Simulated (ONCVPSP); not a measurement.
# Oxygen: generating and testing an ONCV potential

Aim: build the potential from the settings below, then test how well it stands in for the atom: other configurations, scattering, ghost states and the plane-wave cutoff that it needs.

Program: ONCVPSP 4.0.1.1 (patched build). Reference atom: PBE, scalar-relativistic, spherical and spin-unpolarised. All values are calculated.

**1. Starting point**

Typed settings, in words:

| Property | Result |
| --- | --- |
| element | oxygen (O, Z = 8) |
| type | optimised norm-conserving Vanderbilt (ONCV) |
| frozen core | [He] |
| valence charge | 6 |
| reference configuration | 2s2 2p4 |
| partial waves | 2s: rc 0.75 bohr, ncon 4, nbas 7, qcut 7.3 1/bohr, 2 projectors, debl 0.4 Ha; 2p: rc 1.45 bohr, ncon 4, nbas 7, qcut 7.4 1/bohr, 2 projectors, debl 3.1 Ha; d scattering state at 0.04 Ha: rc 1.35 bohr, ncon 3, nbas 6, qcut 7.1 1/bohr, 2 projectors, debl 3.1 Ha |
| local potential | polynomial inside 0.60 bohr (lpopt 5, dvloc0 6 Ha) |
| core correction | Teter function, fcfact 5, rcfact 1.3 |

The nodes and maxima of the atom's own shells, from an earlier all-electron run, set the scale for the radii.

All-electron outer shells of the reference configuration (PBE, scalar-relativistic, ld1.x):

```json
{"shell": "1s", "level (eV)": "-514.70", "outermost node (bohr)": "–", "outermost maximum (bohr)": "0.13"}
{"shell": "2s", "level (eV)": "-23.96", "outermost node (bohr)": "0.28", "outermost maximum (bohr)": "0.87"}
{"shell": "2p", "level (eV)": "-9.03", "outermost node (bohr)": "–", "outermost maximum (bohr)": "0.82"}
```

**2. Generation**

The input, O.dat:

```
# ATOM AND REFERENCE CONFIGURATION
# atsym  z   nc   nv     iexc    psfile
  O 8.00    1    2        4      upf
#
#   n    l    f
    1    0    2.00
    2    0    2.00
    2    1    4.00
#
# PSEUDOPOTENTIAL AND OPTIMIZATION
# lmax
    2
#
#   l,   rc,      ep,       ncon, nbas, qcut
    0    0.75    0.00    4    7    7.30
    1    1.45    0.00    4    7    7.40
    2    1.35    0.04    3    6    7.10
#
# LOCAL POTENTIAL
# lloc, lpopt,  rc(5),   dvloc0
    4    5    0.60    6.00
#
# VANDERBILT-KLEINMAN-BYLANDER PROJECTORs
# l, nproj, debl
    0    2    0.40
    1    2    3.10
    2    2    3.10
#
# MODEL CORE CHARGE
# icmod, fcfact, rcfact
    3    5.00    1.30
#
# LOG DERIVATIVE ANALYSIS
# epsh1, epsh2, depsh
   -2.00    5.00    0.02
#
# OUTPUT GRID
# rlmax, drl
    6.00    0.01
#
# TEST CONFIGURATIONS
# ncnf
    4
# nvcnf
#   n    l    f
    2
    2    0    2.00
    2    1    3.00
#
    2
    2    0    2.00
    2    1    2.00
#
    2
    2    0    2.00
    2    1    1.00
#
    2
    2    0    0.00
    2    1    6.00
#
```

Command:

```sh
$ oncvpsp.x < O.dat > O.out
```

The output, O.out (without the consistency checks and plot data):

```text
ONCVPSP  (Optimized Norm-Conservinng Vanderbilt PSeudopotential)
scalar-relativistic version 4.0.1.1, modified

#   n    l    f        energy (Ha)
    1    0    2.00    -1.8914769E+01
    2    0    2.00    -8.8057190E-01
    2    1    4.00    -3.3186936E-01

Reference configufation results
  iterations    20
  all-electron total energy (Ha)   -7.50018258D+01

Begin loop to  construct optimized pseudo wave functions
and semi-local pseudopoentials for all angular momenta

WARNING wellstate: negative energy specified for n= 3 l=  0
WARNING scattering state with energy  0.25000000
WARNING will be used for the first projector

   Wellstate for l =  0  n =  3
     eigenvalue =   0.2500
     asymptotic potential =   0.7500
     half-point radius =  4.8981

Calculating optimized projector #   1

 for l=   0

    Fraction of norm inside rc  0.230865
    Optimizing pswf for qcut=   7.29 a_B^-1,  ecut=  26.59 Ha
    Residual kinetic energy error=  1.09D-02 Ha

    Energy error per electron        Cutoff
         Ha          eV             Ha
         0.01000     0.27211       27.18
         0.00100     0.02721      125.53
         0.00010     0.00272      195.28
         0.00001     0.00027      227.59

Calculating optimized projector #   2

 for l=   0

    Fraction of norm inside rc  0.032274
    Optimizing pswf for qcut=   7.29 a_B^-1,  ecut=  26.59 Ha
    Residual kinetic energy error=  1.93D-03 Ha

    Energy error per electron        Cutoff
         Ha          eV             Ha
         0.01000     0.27211       14.77
         0.00100     0.02721       31.17
         0.00010     0.00272      154.12
         0.00001     0.00027      294.91

   Wellstate for l =  1  n =  4
     eigenvalue =   2.7681
     asymptotic potential =   3.2681
     half-point radius =  2.9203

Calculating optimized projector #   1

 for l=   1

    Fraction of norm inside rc  0.686051
    Optimizing pswf for qcut=   7.41 a_B^-1,  ecut=  27.44 Ha
    Residual kinetic energy error=  3.99D-04 Ha

    Energy error per electron        Cutoff
         Ha          eV             Ha
         0.01000     0.27211       19.90
         0.00100     0.02721       25.26
         0.00010     0.00272       56.93
         0.00001     0.00027       73.97

Calculating optimized projector #   2

 for l=   1

    Fraction of norm inside rc  0.130191
    Optimizing pswf for qcut=   7.41 a_B^-1,  ecut=  27.44 Ha
    Residual kinetic energy error=  2.52D-03 Ha

    Energy error per electron        Cutoff
         Ha          eV             Ha
         0.01000     0.27211       23.32
         0.00100     0.02721       31.64
         0.00010     0.00272       83.43
         0.00001     0.00027       98.05

   Wellstate for l =  2  n =  3
     eigenvalue =   0.0400
     asymptotic potential =   0.5400
     half-point radius = 48.2174

   Wellstate for l =  2  n =  4
     eigenvalue =   3.1400
     asymptotic potential =   3.6400
     half-point radius =  2.6130

Calculating optimized projector #   1

 for l=   2

    Fraction of norm inside rc  0.000005
    Optimizing pswf for qcut=   7.09 a_B^-1,  ecut=  25.15 Ha
    Residual kinetic energy error=  1.20D-09 Ha

    Energy error per electron        Cutoff
         Ha          eV             Ha
         0.01000     0.27211        0.01
         0.00100     0.02721        0.07
         0.00010     0.00272        0.27
         0.00001     0.00027        0.99

Calculating optimized projector #   2

 for l=   2

    Fraction of norm inside rc  0.219997
    Optimizing pswf for qcut=   7.09 a_B^-1,  ecut=  25.15 Ha
    Residual kinetic energy error=  5.26D-04 Ha

    Energy error per electron        Cutoff
         Ha          eV             Ha
         0.01000     0.27211       16.11
         0.00100     0.02721       23.41
         0.00010     0.00272       31.22
         0.00001     0.00027       78.81

Construct Vanderbilt / Kleinmman-Bylander projectors

B matrix Hermiticity error, ll=   0
   1   2    4.0845E-05

  Orthonormal projector coefficients  2.3464E+02  7.2087E+00

B matrix Hermiticity error, ll=   1
   1   2   -1.2703E-04

  Orthonormal projector coefficients -3.4312E+00 -1.3794E+00

B matrix Hermiticity error, ll=   2
   1   2    4.6488E-07

  Orthonormal projector coefficients -2.6898E+00 -1.9133E+00

Model core correction analysis
  based on d2Exc/dn_idn_j

d2excae - all-electron derivatives

   -5.340139D-02   -4.550065D-02
   -4.550282D-02   -4.343596D-02

d2excps - pseudofunction derivatives with no core correction

   -5.176988D-02   -4.744311D-02
   -4.744417D-02   -4.479039D-02

rms 2nd derivative error    1.734811E-03

rmatch, rhocmatch    0.3944    9.0570

Teter function model core charge with specified parameters

d2excps - pseudofunction derivatives with core correction

   -5.126291D-02   -4.735248D-02
   -4.735353D-02   -4.490143D-02

rms 2nd derivative error    1.842219E-03

Pseudoatom total energy  -15.649330

Diagnostic tests using Vanderbilt-Kleinman-Bylander pseudopotentials
  1 or more projectors used as specified by nproj input data

   l    rcore       rmatch      e in        delta e   norm test  slope test

   0   0.7525286   0.7753770  -0.8805719  -0.0000150   1.0000483   1.0000036
   0   0.7525286   0.7753770   0.2500000   0.0000290   1.0002045   1.0002045

   1   1.4531180   1.4972378  -0.3318694  -0.0000029   1.0000315   1.0000420
   1   1.4531180   1.4972378   2.7681306   0.0000447   1.0000946   1.0000946

   2   1.3524621   1.3935258   0.0400000  -0.0000462   1.0000357   1.0000357
   2   1.3524621   1.3935258   3.1400000   0.0000156   1.0001416   1.0001416

 Testing for bound ghosts
   n   l    E NL Schr. Eq   E Basis Diag.   E Cutoff

   1   0       -0.880587       -0.757825    328.69

   2   1       -0.331872       -0.327135    105.09

 Testing for highly-localized positive-energy ghosts
       l    <radius>/rc     E Basis Diag.   E Cutoff

       0        0.361460      462.351548    328.69  WARNING - GHOST(+)

Test configuration 0

   n   l     f        eae           eps        diff
   1   0  2.0000  -18.91476935
   2   0  2.0000   -0.88057190   -0.88058688   -1.50D-05
   2   1  4.0000   -0.33186936   -0.33187224   -2.89D-06

    Total energies and differences
      AE_ref= -7.50018258D+01  AE_tst= -7.50018258D+01  dif=  0.00D+00
      PS_ref= -1.56493300D+01  PS_tst= -1.56493300D+01  dif= -1.78D-15
      PSP excitation error=  1.78D-15

Test configuration 1

   n   l     f        eae           eps        diff
   1   0  2.0000  -19.60819054
   2   0  2.0000   -1.45761465   -1.45742882    1.86D-04
   2   1  3.0000   -0.89851879   -0.89522792    3.29D-03

    Total energies and differences
      AE_ref= -7.50018258D+01  AE_tst= -7.43980121D+01  dif=  6.04D-01
      PS_ref= -1.56493300D+01  PS_tst= -1.50466569D+01  dif=  6.03D-01
      PSP excitation error=  1.14D-03

Test configuration 2

   n   l     f        eae           eps        diff
   1   0  2.0000  -20.49678569
   2   0  2.0000   -2.14418580   -2.13974269    4.44D-03
   2   1  2.0000   -1.58911092   -1.57373718    1.54D-02

    Total energies and differences
      AE_ref= -7.50018258D+01  AE_tst= -7.31637494D+01  dif=  1.84D+00
      PS_ref= -1.56493300D+01  PS_tst= -1.38206745D+01  dif=  1.83D+00
      PSP excitation error=  9.42D-03

Test configuration 3

   n   l     f        eae           eps        diff
   1   0  2.0000  -21.56493167
   2   0  2.0000   -2.92121457   -2.90383389    1.74D-02
   2   1  1.0000   -2.38713604   -2.34357431    4.36D-02

    Total energies and differences
      AE_ref= -7.50018258D+01  AE_tst= -7.11841145D+01  dif=  3.82D+00
      PS_ref= -1.56493300D+01  PS_tst= -1.18687458D+01  dif=  3.78D+00
      PSP excitation error=  3.71D-02

Test configuration 4

   n   l     f        eae           eps        diff
   1   0  2.0000  -18.96613814
   2   1  6.0000   -0.36181493   -0.36406000   -2.25D-03

    Total energies and differences
      AE_ref= -7.50018258D+01  AE_tst= -7.39016784D+01  dif=  1.10D+00
      PS_ref= -1.56493300D+01  PS_tst= -1.45503168D+01  dif=  1.10D+00
      PSP excitation error=  1.13D-03
```

It took 2.4 s on 1 thread of Neoverse-V2, shared host.

The projector energies used in the s channel were -0.881, 0.250 Ha; the program set a typed value aside.

Partial waves on a coarse radial grid (AE all-electron, PS pseudo):

| r (bohr) | 2p AE | 2p PS |
| --- | --- | --- |
| 0.072 | 0.0595 | 0.0210 |
| 0.145 | 0.1847 | 0.0828 |
| 0.217 | 0.3230 | 0.1767 |
| 0.290 | 0.4547 | 0.2954 |
| 0.362 | 0.5666 | 0.4237 |
| 0.435 | 0.6589 | 0.5535 |
| 0.507 | 0.7297 | 0.6707 |
| 0.580 | 0.7823 | 0.7702 |
| 0.652 | 0.8171 | 0.8438 |
| 0.725 | 0.8375 | 0.8911 |
| 0.798 | 0.8457 | 0.9117 |
| 0.870 | 0.8439 | 0.9091 |
| 0.942 | 0.8345 | 0.8894 |
| 1.015 | 0.8188 | 0.8584 |
| 1.088 | 0.7986 | 0.8226 |
| 1.160 | 0.7754 | 0.7873 |
| 1.232 | 0.7498 | 0.7542 |
| 1.305 | 0.7224 | 0.7233 |
| 1.378 | 0.6939 | 0.6940 |
| 1.450 | 0.6654 | 0.6654 |
| 1.522 | 0.6369 | 0.6368 |
| 1.595 | 0.6081 | 0.6081 |
| 1.668 | 0.5798 | 0.5798 |
| 1.740 | 0.5525 | 0.5525 |
| 1.812 | 0.5260 | 0.5260 |
| 1.885 | 0.4999 | 0.4999 |

Densities times 4π (e/bohr³); a dash where the program caps the true core:

| r (bohr) | pseudo valence | true core | model core |
| --- | --- | --- | --- |
| 0.072 | 1.989 | – | 42.54 |
| 0.217 | 4.846 | – | 25.44 |
| 0.362 | 8.195 | 14.6 | 8.576 |
| 0.507 | 10.4 | 1.767 | 1.379 |
| 0.652 | 10.22 | 0.2242 | 0.06182 |
| 0.798 | 8.079 | 0.02877 | 0.000374 |
| 0.942 | 5.624 | 0.003898 | 0.000282 |
| 1.088 | 3.673 | 0.000524 | 3.427e-05 |
| 1.232 | 2.407 | 7.364e-05 | 5.994e-06 |
| 1.378 | 1.593 | 1.017e-05 | 4.5e-06 |
| 1.522 | 1.068 | 1.489e-06 | 6.304e-08 |
| 1.668 | 0.7139 | 2e-07 | 0 |
| 1.812 | 0.4823 | 0 | 0 |

**3. Transferability, from the output's test configurations**

Excitation and ionisation energies from 2s2 2p4, with the error of the potential.

| valence configuration | charge | ΔE all-electron (eV) | error AE − PS (meV) |
| --- | --- | --- | --- |
| 2s2 2p3 | +1 | 16.431 | +31 |
| 2s2 2p2 | +2 | 50.017 | +256 |
| 2s2 2p1 | +3 | 103.884 | +1010 |
| 2s0 2p6 | 0 | 29.936 | +31 |

**4. Scattering by logarithmic derivatives**

Taken from the files of the generation run. The phase is arctan(r·R′/R) of the radial function R, unwrapped, with energies in Ha. A pole is an energy at which the radial function vanishes at the test radius. The pseudo phase is shifted by a multiple of π to meet the all-electron one at the reference energy. Levels narrower than the energy grid can be missing from the poles. The last column is the largest difference on the grid between −0.5 and +0.5 Ha.

| channel | radius (bohr) | reference (Ha) | poles AE | poles PS | window around the reference with phases within 0.05 rad (Ha) | largest difference near zero (rad) |
| --- | --- | --- | --- | --- | --- | --- |
| s | 0.76 | -0.88 | none | none | the whole range | 0.000 |
| p | 1.47 | -0.33 | 0.53 | 0.53 | the whole range | 0.000 |
| d | 1.37 | 0.04 | none | none | the whole range | 0.000 |

Phases (rad) along the scan:

| E (Ha) | p AE | p PS | s AE | s PS |
| --- | --- | --- | --- | --- |
| -1.98 | 0.940 | 0.940 | -0.235 | -0.235 |
| -1.62 | 0.773 | 0.773 | -0.356 | -0.356 |
| -1.26 | 0.458 | 0.458 | -0.471 | -0.471 |
| -0.90 | -0.141 | -0.141 | -0.579 | -0.579 |
| -0.54 | -0.821 | -0.821 | -0.677 | -0.677 |
| -0.18 | -1.221 | -1.221 | -0.766 | -0.766 |
| 0.18 | -1.436 | -1.436 | -0.846 | -0.846 |
| 0.54 | -1.574 | -1.574 | -0.917 | -0.917 |
| 0.90 | -1.681 | -1.681 | -0.980 | -0.980 |
| 1.26 | -1.780 | -1.780 | -1.036 | -1.036 |
| 1.62 | -1.891 | -1.891 | -1.085 | -1.085 |
| 1.98 | -2.034 | -2.034 | -1.130 | -1.130 |
| 2.34 | -2.252 | -2.252 | -1.169 | -1.170 |
| 2.70 | -2.621 | -2.621 | -1.205 | -1.205 |
| 3.06 | -3.187 | -3.186 | -1.238 | -1.238 |
| 3.42 | -3.725 | -3.724 | -1.267 | -1.267 |
| 3.78 | -4.057 | -4.056 | -1.294 | -1.294 |
| 4.14 | -4.247 | -4.246 | -1.319 | -1.319 |
| 4.50 | -4.365 | -4.364 | -1.341 | -1.342 |
| 4.86 | -4.445 | -4.444 | -1.362 | -1.363 |

**5. Plane-wave cutoff and ghosts**

Read off the output, the cutoffs (Ha) at which the residual kinetic energy of the hardest occupied pseudo-wave falls to 1 and 0.1 mHa per electron: 126 Ha and 195 Ha.

The program's own ghost test: no bound ghost flagged; GHOST(+) flagged for s at 12581.2 eV.

Cutoff (Ha) at which the first wave of each channel reaches a given error (Ha per electron):

| error | s | p | d |
| --- | --- | --- | --- |
| 1.0e-02 | 27.2 | 19.9 | 0.0 |
| 3.2e-03 | 53.2 | 22.7 | 0.0 |
| 1.0e-03 | 125.5 | 25.3 | 0.1 |
| 3.2e-04 | 172.1 | 28.8 | 0.1 |
| 1.0e-04 | 195.3 | 56.9 | 0.3 |
| 3.2e-05 | 212.8 | 67.1 | 0.5 |
| 1.0e-05 | 227.6 | 74.0 | 1.0 |

**6. Summary of results**

| quantity | value |
| --- | --- |
| cutoffs for 1 and 0.1 mHa per electron, occupied waves | 126 Ha and 195 Ha |
| bound ghosts | none found |
| GHOST(+) flags | none at low energy (1 near or above the test basis's cutoff) |
| largest test error (AE − PS) | +1010 meV, for 2s2 2p1 |
| largest phase difference near zero energy, channels read | 0.000 rad |
| rms error of d²Exc/dn², without and with the model core | 1.73 and 1.84 mHa |
| projector energies reset by the program | s: -0.881, 0.250 Ha |

In words: The worst unpolarised test, 2s2 2p1, is off by 1010 meV on 103.9 eV; by total energies transferability rates as poor. That test lies far up in energy; among those under 40 eV, nearer to bonding, the largest error is 31 meV. By its cutoff, 126 Ha for the looser tolerance, it is very hard. At the looser tolerance the 2s wave is the slowest; 2p needs 25 Ha. No bound ghost shows below the valence levels. Near zero energy the phases of the channels with partial waves agree within 0.001 rad.
